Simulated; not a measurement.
# Ge3Te2O: one candidate of a structure search, part 3 of 3

Aim: relax a trial structure of Ge3Te2O and see where it ends.

DFT PBE, scalar-relativistic, plane waves, PAW. The steps go on from the part before.

### 4 Full relaxation

The end of the coarse run is made exact in the group found at a tolerance of 0.06 Å and reduced to its primitive cell.

Input file input.yaml:

```yaml
crystal:
  lattice:
    - [3.9892384547, 0.0, 0.0]
    - [-1.9946192273, 3.4547818435, 0.0]
    - [0.0, 0.0, 9.4805647582]
  atoms:
    - { symbol: Ge, position: [0.3333333333, 0.6666666667, 0.3879491139] }
    - { symbol: Ge, position: [0.6666666667, 0.3333333333, 0.6120508861] }
    - { symbol: Ge, position: [0.0, 0.0, 0.0] }
    - { symbol: Te, position: [0.3333333333, 0.6666666667, 0.8060139759] }
    - { symbol: Te, position: [0.6666666667, 0.3333333333, 0.1939860241] }
    - { symbol: O, position: [0.0, 0.0, 0.5] }
basis:
  ecutwfc: 420
kpoints:
  mp_grid: { grid: [12, 12, 4] }
hamiltonian:
  xc: pbe
scf:
  occupations: { method: gaussian, width: 0.1 }
output:
  forces: true
  stress: true
  eigenvalues: true
relax:
  adjacent_minimum: "off"
  f_tol: 0.01
  max_steps: 80
  cell: { stress_tol: 0.05 }
```

On the command line:

```sh
$ dft run input.yaml --threads 1 --pin off --max-ram 2560MiB --backend cpu --events-out ev --progress --plain --runs-dir out
```

Log:

```text
Warning: RAYON_NUM_THREADS=1 ignored (pool sized by the plan → 1); use --threads N
Engine: dft, aarch64-unknown-linux-gnu
Pseudopotentials: kind: paw
Pseudopotential: Ge, paw, valence charge 14, recommended cutoff 420 eV (normal), Ge.paw
Pseudopotential: Te, paw, valence charge 16, recommended cutoff 420 eV (normal), Te.paw
Pseudopotential: O, paw, valence charge 6, recommended cutoff 420 eV (normal), O.paw
Functional definition: PBE
  parameter kappa = 0.804
  parameter beta = 0.06672455060314922
  exchange = pbe_x(kappa = kappa, mu = beta*pi^2/3)
  correlation = pbe_c(beta = beta)
Crystal: 6 atoms, lattice volume = 130.661 Å³
Basis set: ecut = 420 eV, 2587 PW (Γ), exchange–correlation on 54×54×128 points (8 copies of the dense FFT grid, shifted against one another)
Bands: 48, of which v1, the nominal top of the filled ones, is band 40 counted from 1 (39 counted from 0)
Symmetry: 12 space group operations
Space group: P-3m1 (ITA 164), of the structure as read, at distance tolerance 5.1e-5 Å
k-points: 69 of 576
Non-local potential: Ge, projectors of the file, l = 0: 2, l = 1: 2, l = 2: 3, l = 3: 1
Non-local potential: Te, projectors of the file, l = 0: 2, l = 1: 2, l = 2: 2, l = 3: 2
Non-local potential: O, projectors of the file, l = 0: 2, l = 1: 2, l = 2: 1
PAW form: soft (Blöchl's): semilocal exchange-correlation on the pseudo side does not see the compensation charge
PAW one-centre angular grid: Ge, 590 points (default); XC on 64 Gauss nodes
PAW one-centre angular grid: Te, 590 points (default); XC on 64 Gauss nodes
PAW one-centre angular grid: O, 110 points (default); XC on 64 Gauss nodes
Initial density: superposition of atomic densities (neutral atoms: chi_scale 0, normalization atom), corrected by the library's trained network
Initial wavefunctions: pseudopotential atomic-orbital guess
Functional: x = pbe(κ = 0.804, μ = 0.2195149727645171), c = pbe(β = 0.06672455060314922)
SCF iter   1: F=—  HF=-27410.546475 eV  |F-HF|=—  |Δ(HF+E_count)|=         —  Δρ=3.09e-3  dr2=3.32e-2  ethr=1.77e-3  ⟨swp⟩=6.6  Hψ=12562  notcnv=0  defer=1
preconditioner: auto → Kerker (q_TF=auto, 2.514 Å⁻¹)  [metal: Δε(μ)=0.032 eV  Ē_g=18.405 eV  σ=0.100 eV  W_gap=0.18  n_scr=36 (ndim 8)  ℏωp=25.2 eV  f_vac=0.002  D(μ)=0.60/eV (n_scr^D=2)]
SCF iter   2: F=—  HF=-27410.542735 eV  |F-HF|=—  |Δ(HF+E_count)|=   3.74e-3  Δρ=1.68e-3  dr2=1.37e-2  ethr=4.15e-5  ⟨swp⟩=2.6  Hψ=6607  notcnv=0  defer=1
SCF iter   3: F=—  HF=-27410.542362 eV  |F-HF|=—  |Δ(HF+E_count)|=   3.73e-4  Δρ=6.64e-4  dr2=1.81e-3  ethr=1.71e-5  ⟨swp⟩=2.1  Hψ=4655  notcnv=0  defer=1
SCF iter   4: F=—  HF=-27410.541781 eV  |F-HF|=—  |Δ(HF+E_count)|=   5.81e-4  Δρ=3.62e-4  dr2=5.43e-4  ethr=2.26e-6  ⟨swp⟩=2.0  Hψ=4308  notcnv=0  defer=1
SCF iter   5: F=—  HF=-27410.541690 eV  |F-HF|=—  |Δ(HF+E_count)|=   9.09e-5  Δρ=1.28e-4  dr2=9.16e-5  ethr=6.79e-7  ⟨swp⟩=2.0  Hψ=5902  notcnv=0  defer=1
SCF iter   6: F=—  HF=-27410.541636 eV  |F-HF|=—  |Δ(HF+E_count)|=   5.43e-5  Δρ=8.37e-5  dr2=8.36e-6  ethr=1.15e-7  ⟨swp⟩=2.7  Hψ=5111  notcnv=0  defer=1
SCF iter   7: F=—  HF=-27410.541635 eV  |F-HF|=—  |Δ(HF+E_count)|=   1.18e-6  Δρ=2.24e-5  dr2=8.98e-7  ethr=1.05e-8  ⟨swp⟩=2.0  Hψ=5902  notcnv=0  defer=1
SCF iter   8: F=—  HF=-27410.541635 eV  |F-HF|=—  |Δ(HF+E_count)|=   1.08e-7  Δρ=1.25e-5  dr2=2.19e-7  ethr=1.12e-9  ⟨swp⟩=2.0  Hψ=5212  notcnv=0  defer=1
SCF iter   9: F=-27410.541635 eV  HF=-27410.541635 eV  |F-HF|=2.68e-9  |Δ(HF+E_count)|=   8.94e-8  Δρ=3.90e-6  dr2=2.55e-8  ethr=1.25e-10  ⟨swp⟩=9.4  Hψ=13365  notcnv=0
SCF 1 converged in 9 iterations: F = -27410.541635 eV  dr2 = 2.55e-8
relax step   1: F+E_penalty+E_count = -27410.54163463 eV  Δ(F+E_penalty+E_count) = +0.000e0 eV  max|allowed force component| = 9.262e-2 eV/Å  Δτ_max = 0.0000 Å  P = -0.106 GPa  Ω = 130.661 Å³  (9 SCF iters, dr2 threshold 1.00e-7 eV, accepted)
Crystal: 6 atoms, lattice volume = 130.322 Å³
Initial density: handed on by an earlier stage of this run
Initial wavefunctions: those handed on with the density
iter 1 solved again at ethr=5.36e-6 eV; its pass at ethr=3.10e-3 eV (dr2=4.28e-3 eV) is discarded
SCF iter   1: F=—  HF=-27410.543347 eV  |F-HF|=—  |Δ(HF+E_count)|=         —  Δρ=8.51e-4  dr2=4.21e-3  ethr=5.36e-6  ⟨swp⟩=2.0  Hψ=14381  notcnv=0
preconditioner: auto → Kerker (q_TF=auto, 2.515 Å⁻¹)  [metal: Δε(μ)=0.022 eV  Ē_g=18.413 eV  σ=0.100 eV  W_gap=0.12  n_scr=36 (ndim 8)  ℏωp=25.2 eV  f_vac=0.001  D(μ)=0.74/eV (n_scr^D=2)]
SCF iter   2: F=—  HF=-27410.543182 eV  |F-HF|=—  |Δ(HF+E_count)|=   1.66e-4  Δρ=4.96e-4  dr2=2.06e-3  ethr=5.26e-6  ⟨swp⟩=1.0  Hψ=3312  notcnv=0
SCF iter   3: F=—  HF=-27410.542994 eV  |F-HF|=—  |Δ(HF+E_count)|=   1.87e-4  Δρ=1.29e-4  dr2=8.77e-5  ethr=2.58e-6  ⟨swp⟩=1.1  Hψ=3317  notcnv=0
SCF iter   4: F=—  HF=-27410.542960 eV  |F-HF|=—  |Δ(HF+E_count)|=   3.48e-5  Δρ=6.83e-5  dr2=6.36e-6  ethr=1.10e-7  ⟨swp⟩=2.0  Hψ=4922  notcnv=0
SCF iter   5: F=—  HF=-27410.542956 eV  |F-HF|=—  |Δ(HF+E_count)|=   3.95e-6  Δρ=3.02e-5  dr2=1.52e-6  ethr=7.95e-9  ⟨swp⟩=2.0  Hψ=5377  notcnv=0
SCF iter   6: F=-27410.542956 eV  HF=-27410.542956 eV  |F-HF|=4.01e-9  |Δ(HF+E_count)|=   3.45e-7  Δρ=7.68e-6  dr2=1.05e-7  ethr=6.70e-10  ⟨swp⟩=6.6  Hψ=13000  notcnv=0
SCF 2 converged in 6 iterations: F = -27410.542956 eV  dr2 = 1.05e-7
relax step   2: F+E_penalty+E_count = -27410.54295605 eV  Δ(F+E_penalty+E_count) = -1.321e-3 eV  max|allowed force component| = 6.217e-2 eV/Å  Δτ_max = 0.0243 Å  P = -0.005 GPa  Ω = 130.322 Å³  energy of the carried Pulay correction = +2.545e-4 eV  (6 SCF iters, dr2 threshold 5.36e-7 eV, accepted)
Crystal: 6 atoms, lattice volume = 130.352 Å³
iter 1 solved again at ethr=1.23e-7 eV; its pass at ethr=3.10e-3 eV (dr2=9.84e-5 eV) is discarded
SCF iter   1: F=—  HF=-27410.543674 eV  |F-HF|=—  |Δ(HF+E_count)|=         —  Δρ=2.82e-4  dr2=1.04e-4  ethr=1.23e-7  ⟨swp⟩=2.6  Hψ=14398  notcnv=0
preconditioner: auto → Kerker (q_TF=auto, 2.515 Å⁻¹)  [metal: Δε(μ)=0.016 eV  Ē_g=18.412 eV  σ=0.100 eV  W_gap=0.09  n_scr=36 (ndim 8)  ℏωp=25.2 eV  f_vac=0.001  D(μ)=0.70/eV (n_scr^D=2)]
SCF iter   2: F=—  HF=-27410.543638 eV  |F-HF|=—  |Δ(HF+E_count)|=   3.55e-5  Δρ=1.66e-4  dr2=5.17e-5  ethr=1.23e-7  ⟨swp⟩=1.0  Hψ=3312  notcnv=0
SCF iter   3: F=—  HF=-27410.543635 eV  |F-HF|=—  |Δ(HF+E_count)|=   3.22e-6  Δρ=3.42e-5  dr2=2.88e-6  ethr=6.46e-8  ⟨swp⟩=1.3  Hψ=3345  notcnv=0
SCF iter   4: F=—  HF=-27410.543635 eV  |F-HF|=—  |Δ(HF+E_count)|=   5.60e-8  Δρ=1.58e-5  dr2=3.98e-7  ethr=3.60e-9  ⟨swp⟩=2.0  Hψ=4692  notcnv=0
iter 5 did not close the SCF: its close was put off for the readings that it lacked (scf_convergence_deferred on its scf_iter line)
SCF iter   5: F=-27410.543635 eV  HF=-27410.543635 eV  |F-HF|=1.27e-9  |Δ(HF+E_count)|=   2.60e-7  Δρ=6.51e-6  dr2=7.42e-8  ethr=4.98e-10  ⟨swp⟩=2.0  Hψ=5358  notcnv=0
SCF iter   6: F=-27410.543635 eV  HF=-27410.543635 eV  |F-HF|=2.72e-9  |Δ(HF+E_count)|=   2.38e-8  Δρ=1.92e-6  dr2=7.86e-9  ethr=9.27e-11  ⟨swp⟩=2.3  Hψ=10698  notcnv=0
SCF 3 converged in 6 iterations: F = -27410.543635 eV  dr2 = 7.86e-9
relax step   3: F+E_penalty+E_count = -27410.54363454 eV  Δ(F+E_penalty+E_count) = -6.785e-4 eV  max|allowed force component| = 2.882e-3 eV/Å  Δτ_max = 0.0107 Å  P = +0.008 GPa  Ω = 130.352 Å³  energy of the carried Pulay correction = +2.314e-4 eV  (6 SCF iters, dr2 threshold 2.42e-7 eV, accepted)
Initial wavefunctions: pseudopotential atomic-orbital guess (no wavefunctions were taken with the density)
iter 1 solved again at ethr=2.04e-7 eV; its pass at ethr=3.10e-3 eV (dr2=1.63e-4 eV) is discarded
SCF iter   1: F=—  HF=-27410.543474 eV  |F-HF|=—  |Δ(HF+E_count)|=         —  Δρ=9.73e-6  dr2=2.49e-8  ethr=2.04e-7  ⟨swp⟩=3.0  Hψ=21402  notcnv=0
eigensolver tolerance schedule: the retry pair's looser diagonalisation over-reported the residual by 6549.83 of it (diagonalisation noise at 0.76 of the residual, at the tolerance the schedule requests for it); recorded, not acted on — ethr = c·dr2/N_el stays at c = 1.0e-1
preconditioner: auto → Kerker (q_TF=auto, 2.515 Å⁻¹)  [metal: Δε(μ)=0.017 eV  Ē_g=18.411 eV  σ=0.100 eV  W_gap=0.10  n_scr=36 (ndim 8)  ℏωp=25.2 eV  f_vac=0.001  D(μ)=0.70/eV (n_scr^D=2)]
SCF iter   2: F=—  HF=-27410.543441 eV  |F-HF|=—  |Δ(HF+E_count)|=   3.32e-5  Δρ=5.27e-6  dr2=9.06e-9  ethr=3.11e-11  ⟨swp⟩=3.0  Hψ=6944  notcnv=0
SCF iter   3: F=—  HF=-27410.543441 eV  |F-HF|=—  |Δ(HF+E_count)|=   1.70e-8  Δρ=8.92e-7  dr2=1.45e-9  ethr=1.13e-11  ⟨swp⟩=2.0  Hψ=4582  notcnv=0
SCF iter   4: F=—  HF=-27410.543441 eV  |F-HF|=—  |Δ(HF+E_count)|=  5.09e-11  Δρ=4.42e-7  dr2=7.35e-10  ethr=1.82e-12  ⟨swp⟩=2.0  Hψ=4383  notcnv=0
SCF iter   5: F=—  HF=-27410.543441 eV  |F-HF|=—  |Δ(HF+E_count)|=  1.82e-11  Δρ=1.86e-7  dr2=1.64e-10  ethr=1.00e-12  ⟨swp⟩=2.1  Hψ=5386  notcnv=0
SCF iter   6: F=-27410.543441 eV  HF=-27410.543441 eV  |F-HF|=2.18e-11  |Δ(HF+E_count)|=  1.09e-11  Δρ=9.58e-8  dr2=2.19e-11  ethr=1.00e-12  ⟨swp⟩=5.0  Hψ=12313  notcnv=0
SCF 4 converged in 6 iterations: F = -27410.543441 eV  dr2 = 2.19e-11
relax step   4: F+E_penalty+E_count = -27410.54344104 eV  Δ(F+E_penalty+E_count) = +1.935e-4 eV  max|allowed force component| = 2.861e-3 eV/Å  Δτ_max = 0.0000 Å  P = +0.005 GPa  Ω = 130.352 Å³  stress off target by 1.23e-2 GPa  SCF on the basis re-selected at this cell (its energy is not comparable with the rows above)  (6 SCF iters)
basis re-selected at this cell: Δ(F+E_penalty+E_count) = +1.935e-4 eV, ΔP = -0.003 GPa vs the last step (what re-selecting the basis moved, of the pressure what is left beyond the Pulay correction that the steps carried, after the strain that the cell walked since its last selection, with what the two solves' SCF thresholds leave and, on support functions, any second-order correction that the steps lacked; it is no measure of the basis error at this ecutwfc). This SCF's stress stands 1.23e-2 GPa from its target on what of the cell is left free (relax.cell.stress_tol is 5.00e-2 GPa) and its largest allowed force component is 2.86e-3 eV/Å (relax.f_tol is 1.00e-2 eV/Å): within both
SCF converged after 6 iterations
Free energy (F): -27410.543441 eV
Harris-Foulkes:  -27410.543441 eV  (|F-HF|=2.18e-11)
Internal energy: -27410.539944 eV  (E = F + TS)
E sigma→0 (E₀):  -27410.541693 eV
Entropy (-TS):   -0.003497 eV (-0.583 meV/atom)
Fermi energy:    9.868020 eV
--- Per-component energies (eV) ---
  E_band       = -881.140225
  E_kinetic    = 859.330380
  E_local      = -9288.418188  (includes V_loc(G=0)·N_el)
  E_nonlocal   = 667.755513
  E_hartree    = 4537.995616
  E_xc         = -547.623825
  E_vxc        = -493.642425  (∫ρ·V_xc dr)
  E_paw        = -15524.515569  (= ΣΔE_a)
  E_vpaw       = -1702.159491  (= ΣTr[D̂ρ^β])
  E_aug_tail   = 0.002937  (compensation charges beyond the density's cutoff)
  E_ewald      = -8115.066808
  E_smearing   = -0.003497  (= −TS)
  E_closure    = 0.000000  (closes the sum)
  Σ components = -27410.543441   (vs F -27410.543441, Δ=0.00e0)
--- Forces (eV/Å), atoms counted from 1 ---
  atom   1  Ge    -0.00000000    -0.00000000     0.00073604
  atom   2  Ge     0.00000000     0.00000000    -0.00073604
  atom   3  Ge     0.00000000    -0.00000000     0.00000000
  atom   4  Te    -0.00000000    -0.00000000    -0.00286110
  atom   5  Te     0.00000000     0.00000000     0.00286110
  atom   6  O      0.00000000     0.00000000     0.00000000
  max |Σ_I F_I| component: 1.82e-17 eV/Å
--- Stress (GPa, compression-positive) ---
        0.001915       0.000000       0.000000
        0.000000       0.001915       0.000000
        0.000000       0.000000       0.012259
  P = ⅓ Tr σ = 0.0054 GPa (0.054 kbar)
--- Band table (eV; the first three rows and the last of 69) ---
  k-point 0: bands = ["-27.0799", "-27.0794", "-27.0724", "-27.0724", "-27.0719", "-27.0719", "-27.0477", "-27.0477", "-27.0477", "-27.0477", "-15.2438", "-15.2438", "-15.2296", "-15.2292", "-15.2292", "-15.2121", "-15.2114", "-15.2114", "-15.2004", "-15.2004", "-15.1079", "-15.1079", "-15.1033", "-15.1011", "-15.1011", "-7.8156", "-3.3029", "-2.5182", "0.5893", "2.7571", "3.7809", "6.5495", "6.5495", "7.9002", "8.7875", "8.7875", "8.8613", "8.8613", "8.9964", "9.2715", "11.3572", "11.3572", "11.5342", "11.5342", "11.6822", "12.1993", "14.3647", "14.3647"]
  k-point 1: bands = ["-27.0799", "-27.0794", "-27.0724", "-27.0724", "-27.0719", "-27.0719", "-27.0477", "-27.0477", "-27.0477", "-27.0477", "-15.2438", "-15.2438", "-15.2295", "-15.2292", "-15.2292", "-15.2121", "-15.2114", "-15.2114", "-15.2003", "-15.2003", "-15.1079", "-15.1079", "-15.1033", "-15.1011", "-15.1011", "-7.8154", "-3.3200", "-2.4987", "0.7058", "2.2765", "4.2829", "6.5497", "6.5497", "7.7889", "8.5800", "8.7033", "8.7033", "8.9842", "8.9842", "9.7989", "10.8763", "10.8763", "11.2053", "12.1916", "12.1916", "12.7181", "14.0202", "14.0202"]
  k-point 2: bands = ["-27.0799", "-27.0794", "-27.0724", "-27.0724", "-27.0719", "-27.0719", "-27.0477", "-27.0477", "-27.0477", "-27.0477", "-15.2438", "-15.2438", "-15.2295", "-15.2292", "-15.2292", "-15.2121", "-15.2114", "-15.2114", "-15.2003", "-15.2003", "-15.1079", "-15.1079", "-15.1033", "-15.1011", "-15.1011", "-7.8152", "-3.3363", "-2.4800", "0.8710", "1.8885", "4.6680", "6.5499", "6.5499", "7.6156", "8.4124", "8.6637", "8.6637", "9.0674", "9.0674", "10.2679", "10.6528", "10.6528", "10.7375", "12.7604", "12.7604", "13.1989", "13.5198", "13.5198"]
  k-point 68: bands = ["-27.0771", "-27.0771", "-27.0739", "-27.0733", "-27.0733", "-27.0729", "-27.0452", "-27.0451", "-27.0451", "-27.0450", "-15.2464", "-15.2295", "-15.2283", "-15.2283", "-15.2220", "-15.2220", "-15.2123", "-15.2100", "-15.2100", "-15.2014", "-15.1098", "-15.1098", "-15.1001", "-15.0996", "-15.0996", "-7.4649", "-1.1646", "-1.1646", "1.2775", "1.2775", "1.3048", "5.2483", "5.2483", "5.2723", "5.8056", "5.8056", "5.9744", "8.7846", "8.7846", "8.8591", "9.8759", "11.8213", "11.8213", "12.6832", "12.6832", "14.4430", "14.5906", "16.1096"]
--- Relaxed structure (3 steps of the walk, 3 accepted, 1 SCFs on fresh bases) ---
  F+E_penalty+E_count = -27410.54344104 eV   max|allowed force component| = 2.861e-3 eV/Å   (the final SCF, on the basis selected at the relaxed cell)
  cell:  # Å, volume = 130.3524 Å³
    - [3.9813709158437054, -2.8810561416322916e-11, 5.673737627581871e-20]
    - [-1.9906854578969022, 3.447968355023571, -1.134747525509183e-19]
    - [1.3483835977632947e-19, -2.335468899437776e-19, 9.495618691597931]
  atoms:
    - { symbol: Ge, position: [0.3333333333333333, 0.6666666666666665, 0.3893864574710886] }
    - { symbol: Ge, position: [0.6666666666666666, 0.3333333333333332, 0.6106135425289114] }
    - { symbol: Ge, position: [-2.015698007236603e-34, -8.245879204989478e-35, 3.812016830002121e-21] }
    - { symbol: Te, position: [0.3333333333333333, 0.6666666666666665, 0.8062876097866887] }
    - { symbol: Te, position: [0.6666666666666666, 0.3333333333333332, 0.19371239021331116] }
    - { symbol: O, position: [-1.3005233796596377e-34, -3.009265538105056e-35, 0.4999999999999999] }
```

Wall time 89 s (1 thread of Arm Neoverse V2, shared host); peak memory 0.59 GiB.

Relaxation path:

```csv
step,energy from step 1 (eV/cell),largest force component (eV/Å),pressure (GPa),volume (Å³)
1,0.0000,0.0926,-0.11,130.66
2,-0.0013,0.0622,0.00,130.32
3,-0.0020,0.0029,0.01,130.35
4,-0.0018,0.0029,0.01,130.35
```

Step 1 is the start. Step 4 repeats the geometry before it on a plane-wave basis chosen anew for that cell, so its energy need not be comparable with the rows above.

|  | before | after | change |
| --- | --- | --- | --- |
| a (Å) | 3.989 | 3.981 | -0.2 % |
| b (Å) | 3.989 | 3.981 | -0.2 % |
| c (Å) | 9.481 | 9.496 | +0.2 % |
| volume (Å³/atom) | 21.78 | 21.73 | -0.2 % |
| shortest distance (Å) | 2.536 | 2.527 | -0.4 % |
| space group (0.01 Å) | P-3m1 | P-3m1 | same |

Forces and stress were held to the start's 12 operations: a distortion of lower symmetry was not tested.

### 5 What came out

This closing draws on all 3 parts. Changes of volume or cell count from the first structure of part 1.

| quantity | value |
| --- | --- |
| symmetry at the end (tolerance 0.05 Å) | space group P-3m1 (No. 164) |
| conventional cell | a = 3.981 Å, b = 3.981 Å, c = 9.496 Å, α = 90.00°, β = 90.00°, γ = 120.00° |
| volume | 21.73 Å³/atom |
| energy over the elements (uncorrected; H, N, O, F and Cl as molecules) | -0.12 eV/atom |
| gap on the mesh | none (metal) |

**Reading.** The space group P-3m1 (No. 164) is kept, and the volume per atom shrinks by 7.9 % from the first guess. It lies below the elements, which doesn't yet make it stable: competing phases were not computed in this session. No finished test with a distortion of lower symmetry is shown, so the end may be a saddle point. The runs treat Te without spin-orbit coupling.
